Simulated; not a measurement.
# Rb2YAuBr6: the cost of one run

Program: an electronic-structure code. Level of theory: DFT PBE, scalar-relativistic, plane waves, PAW. These are calculated values, not measurements.

**1. The structure to begin with**

It takes space group Fm-3m (No. 225, cubic). The conventional cell has a = 11.322 Å, b = 11.322 Å, c = 11.322 Å, α = 90.00°, β = 90.00°, γ = 90.00°. Rb (site symmetry -43m) is surrounded by 12 Br at 4.00 Å. Around Y (site symmetry m-3m) lie 6 Br at 2.80 Å. Au (site symmetry m-3m) has 6 Br at 2.86 Å as nearest neighbours. Br (site symmetry 4mm) is surrounded by 1 Y at 2.80 Å and 1 Au at 2.86 Å and 4 Rb at 4.00 Å.

Coordinates:

```xyz
10
Lattice="0.0000 5.6611 5.6611 5.6611 0.0000 5.6611 5.6611 5.6611 0.0000" Properties=species:S:1:pos:R:3 pbc="T T T"
Rb    8.4916    8.4916    8.4916
Rb    2.8305    2.8305    2.8305
Y     0.0000    0.0000    0.0000
Au    5.6611    5.6611    5.6611
Br    2.7983    5.6611    5.6611
Br    5.6611    5.6611    2.7983
Br    8.5239    5.6611    5.6611
Br    5.6611    2.7983    5.6611
Br    5.6611    8.5239    5.6611
Br    5.6611    5.6611    8.5239
```

Source of the structure: the Materials Project (structure only).

(A quick probe on a coarse mesh, which set the mesh and smearing, is not shown.)

**3. Full relaxation**

File input.yaml:

```yaml
crystal:
  lattice:
    - [0.0, 5.661098, 5.661098]
    - [5.661098, 0.0, 5.661098]
    - [5.661098, 5.661098, 0.0]
  atoms:
    - { symbol: Rb, position: [0.75, 0.75, 0.75] }
    - { symbol: Rb, position: [0.25, 0.25, 0.25] }
    - { symbol: "Y", position: [0.0, 0.0, 0.0] }
    - { symbol: Au, position: [0.5, 0.5, 0.5] }
    - { symbol: Br, position: [0.752849, 0.247151, 0.247151] }
    - { symbol: Br, position: [0.247151, 0.247151, 0.752849] }
    - { symbol: Br, position: [0.247151, 0.752849, 0.752849] }
    - { symbol: Br, position: [0.247151, 0.752849, 0.247151] }
    - { symbol: Br, position: [0.752849, 0.247151, 0.752849] }
    - { symbol: Br, position: [0.752849, 0.752849, 0.247151] }
basis:
  ecutwfc: 420
kpoints:
  mp_grid: { grid: [4, 4, 4] }
hamiltonian:
  xc: pbe
scf:
  occupations: { method: gaussian, width: 0.02 }
output:
  forces: true
  stress: true
  eigenvalues: true
relax:
  adjacent_minimum: "off"
  f_tol: 0.005
  max_steps: 80
  cell: { stress_tol: 0.05 }
```

Command:

```
$ dft run input.yaml --threads 2 --pin off --max-ram 5120MiB --backend cpu --events-out ev --progress --plain --runs-dir out
```

**Question.** How long does this run take on 2 threads of Arm Neoverse V2, shared host, and how much memory does it need?

About 18 s, with a peak of 0.7 GiB.
